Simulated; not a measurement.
# One shape, several levels: GaH3 (SMILES [GaH3])

Wanted: a comparison of 6 runs (HF/STO-3G, UHF/STO-3G, PBE/STO-3G, r2SCAN0/STO-3G, revPBE/STO-3G, CCSD(T)/STO-3G) of GaH3. 

The calculation is run with an electronic-structure code.

79 further runs of the same task are left out: 55 that didn't finish, 24 set aside as unsound or not needed.

## Step 1: The molecule

GaH3: 4 atoms, total charge 0, spin state singlet. SMILES: `[GaH3]`. The H2–Ga1 distance was set to 1.961 Å, away from the relaxed value.

Bond lengths: Ga1–H3 1.568 Å, Ga1–H4 1.568 Å. Angles: H3–Ga1–H4 120.0°.

## Step 2: The energy at HF/STO-3G (run 1)

Contents of job.yaml:

```yaml
basis:
  gaussian: {orbitals: STO-3G}
crystal:
  periodic: [false, false, false]
  atoms:
    - {symbol: Ga, position_ang: [-0.296316, -0.104565, -0.227651]}
    - {symbol: H, position_ang: [1.252400, 0.343800, 0.887700]}
    - {symbol: H, position_ang: [-0.861816, -1.567465, -0.232751]}
    - {symbol: H, position_ang: [-0.968116, 0.999035, -1.116751]}
accuracy: high
hamiltonian: {xc: hf}
```

Run with:

```sh
$ dft run job.yaml --threads 1 --pin off --max-ram 2610MiB --events-out events.jsonl --progress --plain --runs-dir runs
```

The log of the run:

```text
Warning: RAYON_NUM_THREADS=1 ignored (pool sized by the plan → 1); use --threads N
Functional definition: HF
  name "HF"
  exchange = exact_x
  correlation = 0
259 factors; integrals over basis functions are off by at most 3.8e-8 eV
mean field evaluation 1: about -51769.3550 eV, gradient 9.3e0 eV
mean field evaluation 2: about -51769.3590 eV, gradient 9.3e0 eV
mean field evaluation 4: about -51770.0056 eV, gradient 5.0e-1 eV
mean field evaluation 8: about -51770.0080 eV, gradient 7.5e-2 eV
mean field evaluation 16: about -51770.0448 eV, gradient 1.6e-2 eV
mean field evaluation 32: about -51769.8298 eV, gradient 4.2e0 eV
mean field evaluation 64: about -51769.9921 eV, gradient 6.8e-1 eV
mean field evaluation 96: about -51769.9993 eV, gradient 4.8e-1 eV
mean field evaluation 128: about -51770.0423 eV, gradient 3.6e-1 eV
mean field -51770.06053846 eV, -1902.5146337811 hartree, gradient 8.0e-8 eV, S^2 0.000000; 1 other end points of the search recorded, 0 dependent functions left out
reference -51770.06053846 eV, -1902.5146337811 hartree; 17, 17 occupied and 4, 4 virtual orbitals, 259 factors
Total energy: -51770.06053846 eV, -1902.5146337811 hartree
```

Wall time 0.22 s (1 thread of Arm Neoverse V1, shared host).

## Step 3: The energy at UHF/STO-3G (run 2)

Contents of input.yaml:

```yaml
crystal:
  periodic: [false, false, false]
  atoms:
    - {symbol: Ga, position_ang: [-0.296316, -0.104565, -0.227651]}
    - {symbol: H, position_ang: [1.252400, 0.343800, 0.887700]}
    - {symbol: H, position_ang: [-0.861816, -1.567465, -0.232751]}
    - {symbol: H, position_ang: [-0.968116, 0.999035, -1.116751]}
basis:
  gaussian:
    orbitals: STO-3G
magnetization:
  spin_polarized: true
  initial_magnetization: 0
hamiltonian:
  xc: hf
accuracy: high
```

Run with:

```sh
$ dft run input.yaml --threads 1 --pin off --max-ram 2610MiB --events-out events.jsonl --progress --plain --runs-dir runs
```

The log of the run:

```text
Warning: RAYON_NUM_THREADS=1 ignored (pool sized by the plan → 1); use --threads N
[... 4 set-up lines as earlier in the session ...]
259 factors; integrals over basis functions are off by at most 3.8e-8 eV
mean field evaluation 1: about -51769.3550 eV, gradient 6.6e0 eV
mean field evaluation 2: about -51769.3590 eV, gradient 6.5e0 eV
mean field evaluation 4: about -51770.0055 eV, gradient 3.6e-1 eV
mean field evaluation 8: about -51770.0080 eV, gradient 5.3e-2 eV
mean field evaluation 16: about -51770.1776 eV, gradient 1.4e0 eV
mean field evaluation 32: about -51773.5394 eV, gradient 1.4e-8 eV
mean field evaluation 64: about -51773.5359 eV, gradient 7.9e-3 eV
mean field evaluation 96: about -51773.5233 eV, gradient 4.9e-2 eV
mean field evaluation 128: about -51773.5258 eV, gradient 2.2e-2 eV
mean field evaluation 160: about -51773.5393 eV, gradient 4.0e-2 eV
mean field evaluation 192: about -51773.5213 eV, gradient 3.8e-1 eV
mean field evaluation 224: about -51773.5157 eV, gradient 4.0e-1 eV
mean field evaluation 256: about -51773.2601 eV, gradient 5.2e0 eV
mean field -51773.53937525 eV, -1902.6424786751 hartree, gradient 1.7e-8 eV, S^2 1.071986; 4 other end points of the search recorded, 0 dependent functions left out
reference -51773.53937525 eV, -1902.6424786751 hartree; 17, 17 occupied and 4, 4 virtual orbitals, 259 factors
Total energy: -51773.53937525 eV, -1902.6424786751 hartree
```

It took 0.52 s on 1 thread of Arm Neoverse V1, shared host.

Runs 3 to 5 aren't shown in full; the table further down has their settings and results.

## Step 4: The energy at CCSD(T)/STO-3G (run 6)

Contents of run.yaml:

```yaml
crystal:
  periodic: [false, false, false]
  atoms:
    - {symbol: Ga, position_ang: [-0.296316, -0.104565, -0.227651]}
    - {symbol: H, position_ang: [1.252400, 0.343800, 0.887700]}
    - {symbol: H, position_ang: [-0.861816, -1.567465, -0.232751]}
    - {symbol: H, position_ang: [-0.968116, 0.999035, -1.116751]}
basis:
  gaussian: {orbitals: STO-3G}
correlation: {method: ccsd_t, frozen_orbitals: {Ga: 9, H: 0}}
accuracy: high
scf: {omitted_lower_state_checks: [cluster_reference, increment]}
```

Run with:

```sh
$ dft run run.yaml --threads 1 --pin off --max-ram 2610MiB --events-out events.jsonl --progress --plain --runs-dir runs
```

The log of the run:

```text
Warning: RAYON_NUM_THREADS=1 ignored (pool sized by the plan → 1); use --threads N
[... 14 lines left out ...]
9 core orbitals not correlated: weight in the atoms' cores, before any rotation towards them, 1.000 or more for the frozen orbitals, at most 0.000 for the correlated occupied ones
[... 178 lines left out ...]
Total energy: -51772.38966630 eV, -1902.6002276504 hartree
Checks for a lower state left out: cluster_reference, increment
```

It took 0.48 s on 1 thread of Arm Neoverse V1, shared host.

## Step 5: Overview of the runs

```
run           level  frozen core orbitals   energy (Eh)  wall time
  1       HF/STO-3G                     –  -1902.514634     0.22 s
  2      UHF/STO-3G                     –  -1902.642479     0.52 s
  3      PBE/STO-3G                     –  -1903.573800      1.6 s
  4  r2SCAN0/STO-3G                     –  -1903.999257      7.2 s
  5   revPBE/STO-3G                     –  -1903.779749      1.6 s
  6  CCSD(T)/STO-3G                     9  -1902.600228     0.48 s
```

## Step 6: Outcome

| quantity | value |
| --- | --- |
| run 6: total energy | -1902.60023 Eh |
| run 6: correlation energy (9 core orbitals frozen) | -85.6 mEh |
| run 6: (T) correction | -7.64 mEh |
| run 6: T1 diagnostic | 0.085 |

What this shows: Totals of different functionals can't be ranked against each other. In run 6 the T1 diagnostic is large, so a single reference may not serve. In run 6 the log says that unrestricted orbitals would lower the reference, so the values rest on an unstable closed-shell determinant (other closed-shell runs at this shape may share the fault). In runs 1, 2, 3, 4, 5, 6 the basis is minimal, so the values are rough. Spin contamination of the reference: run 2 ⟨S²⟩ = 1.07. Where it is this large, the reference is a mixture of spin states, and values that rest on it are in doubt. All runs together took 12 s, the longest 7.2 s.
